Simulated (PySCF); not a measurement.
# doublet [TiOF2]+: levels of theory compared

We compute a comparison of 6 runs (UHF/STO-3G, UHF/3-21G, U-wB97M-V/cc-pVDZ, U-wB97X/cc-pVDZ, UB2PLYP/cc-pVDZ, UCAM-B3LYP/cc-pVDZ) of doublet [TiOF2]+. 

The results are computed with PySCF 2.14.0.

3 further runs of the same task are left out: 3 set aside as unsound or not needed.

## Step 1: Starting point

The species is [TiOF2]+ (4 atoms), meant as a doublet with charge +1. As SMILES of the parent species, `[O]=[Ti]([F])[F]`. Geometry: a GFN2-xTB relaxation, a rough one for these elements and not checked as a minimum. That shape belongs to the parent species and isn't relaxed for this state.

Bond lengths: O1–Ti2 1.596 Å, Ti2–F3 1.722 Å, Ti2–F4 1.721 Å. Angles: O1–Ti2–F3 111.7°, O1–Ti2–F4 111.8°, F3–Ti2–F4 113.6°.

## Step 2: The energy at UHF/STO-3G (run 1)

input.py

```python
from pyscf import gto, scf

mol = gto.Mole()
mol.atom = '''
O      0.238219     0.958923     2.768921
Ti    -0.573589    -0.313902     0.156885
F      1.574917    -2.559653    -0.808878
F     -1.239547     1.914652    -2.116928
'''
mol.verbose = 4
mol.basis = 'sto-3g'
mol.unit = 'bohr'
mol.spin = 1
mol.max_memory = 1860
mol.charge = 1
mol.build()

hf = scf.UHF(mol)
hf.conv_tol = 1e-10
hf.kernel()
if not hf.converged:
    hf = hf.newton().run(hf.mo_coeff, hf.mo_occ)

etot = hf.e_tot
print('E(%s) = %.9f' % ('HF', etot))
```

The run is started by

```sh
$ OMP_NUM_THREADS=1 python input.py
```

Log:

```text
PySCF version 2.14.0

[INPUT] num. atoms = 4
[INPUT] num. electrons = 47
[INPUT] charge = 1
[INPUT] spin (= nelec alpha-beta = 2S) = 1
[INPUT] symmetry False subgroup None
[INPUT] Mole.unit = bohr
[INPUT] Symbol           X                Y                Z      unit          X                Y                Z       unit  Magmom
[INPUT]  1 O      0.126060066008   0.507440198627   1.465249892038 AA    0.238219000000   0.958923000000   2.768921000000 Bohr   0.0
[INPUT]  2 Ti    -0.303530227234  -0.166109784862   0.083019966735 AA   -0.573589000000  -0.313902000000   0.156885000000 Bohr   0.0
[INPUT]  3 F      0.833410185490  -1.354510035463  -0.428039804015 AA    1.574917000000  -2.559653000000  -0.808878000000 Bohr   0.0
[INPUT]  4 F     -0.655940024264   1.013190205242  -1.120230054758 AA   -1.239547000000   1.914652000000  -2.116928000000 Bohr   0.0

nuclear repulsion = 222.651598083377
number of shells = 17
number of NR pGTOs = 99
number of NR cGTOs = 33
basis = sto-3g
ecp = {}

[... 133 lines left out ...]
converged SCF energy = -1109.71463597468  <S^2> = 0.76047632  2S+1 = 2.010449
E(HF) = -1109.714635975
```

It took 0.91 s on 1 thread of Arm Neoverse V1, shared host; peak memory 0.1 GiB.

## Step 3: A single-point energy at UHF/3-21G (run 2)

input.py

```python
from pyscf import gto

mol = gto.Mole()
mol.atom = 'O 0.126060 0.507440 1.465250; Ti -0.303530 -0.166110 0.083020; F 0.833410 -1.354510 -0.428040; F -0.655940 1.013190 -1.120230'
mol.charge = 1
mol.spin = 1
mol.basis = '3-21g'
mol.verbose = 3
mol.max_memory = 1860
mol.build()

calc0 = mol.UHF()
calc0.conv_tol = 1e-10
calc0.kernel()
if not calc0.converged:
    calc0 = calc0.newton().run(calc0.mo_coeff, calc0.mo_occ)

e_tot = calc0.e_tot
print(f'total energy: {e_tot:.8f} hartree')
```

The run is started by

```sh
$ OMP_NUM_THREADS=1 python input.py
```

Log:

```text
converged SCF energy = -1116.27990167863  <S^2> = 0.78034336  2S+1 = 2.0301166
total energy: -1116.27990168 hartree
```

It took 1.5 s on 1 thread of Arm Neoverse V1, shared host; peak memory 0.12 GiB.

Runs 3 to 5 aren't shown in full; the table further down has their settings and results.

## Step 4: The energy at UCAM-B3LYP/cc-pVDZ (run 6)

calc.py

```python
from pyscf import gto, dft

mol = gto.Mole()
mol.atom = '''
O      0.238219     0.958923     2.768921
Ti    -0.573589    -0.313902     0.156885
F      1.574917    -2.559653    -0.808878
F     -1.239547     1.914652    -2.116928
'''
mol.spin = 1
mol.max_memory = 1860
mol.basis = 'cc-pvdz'
mol.charge = 1
mol.unit = 'bohr'
mol.verbose = 3
mol.build()

calc0 = dft.UKS(mol)
calc0.xc = 'cam-b3lyp'
calc0.conv_tol = 1e-10
calc0.grids.level = 5
calc0.kernel()
if not calc0.converged:
    calc0 = calc0.newton().run(calc0.mo_coeff, calc0.mo_occ)

etot = calc0.e_tot
print('E(%s) = %.9f' % ('CAM-B3LYP', etot))
```

The run is started by

```sh
$ OMP_NUM_THREADS=1 python calc.py
```

Log:

```text
WARN: HOMO -0.500932948048584 >= LUMO -0.500932948048583

WARN: HOMO -0.595923126552815 >= LUMO -0.595221184457393

converged SCF energy = -1124.08977855992  <S^2> = 0.75824848  2S+1 = 2.0082315
E(CAM-B3LYP) = -1124.089778560
```

Run time: 2.3 min. Hardware: 1 thread of Arm Neoverse V1, shared host; peak memory 0.44 GiB.

## Step 5: The series

| run | level | integration grid | nlc grid | energy (Eh) | HOMO energy (eV) | LUMO energy (eV) | ⟨S²⟩ | wall time |
| --- | --- | --- | --- | --- | --- | --- | --- | --- |
| 1 | UHF/STO-3G | – | – | -1109.714636 | -18.67 | -4.03 | 0.760 | 0.91 s |
| 2 | UHF/3-21G | – | – | -1116.279902 | -22.26 | -8.76 | 0.780 | 1.5 s |
| 3 | U-wB97M-V/cc-pVDZ | 5 | 1 | -1124.003931 | -20.50 | -12.52 | 0.758 | 5.1 min |
| 4 | U-wB97X/cc-pVDZ | 5 | – | -1124.058258 | -20.56 | -12.47 | 0.759 | 2.7 min |
| 5 | UB2PLYP/cc-pVDZ | 5 | – | -1123.738917 | -19.98 | -12.96 | 0.761 | 2.1 min |
| 6 | UCAM-B3LYP/cc-pVDZ | 5 | – | -1124.089779 | -19.56 | -13.69 | 0.758 | 2.3 min |

## Step 6: Results

| quantity | value |
| --- | --- |
| run 6: total energy | -1124.08978 Eh |
| run 6: HOMO energy (highest over α and β) | -19.56 eV |
| run 6: LUMO energy (lowest over α and β) | -13.69 eV |
| run 6: ⟨S²⟩ | 0.758 |

**Reading.** Totals of different functionals can't be ranked against each other. In run 1 the basis is minimal, so the values are rough. All runs together took 12 min, the longest 5.1 min.
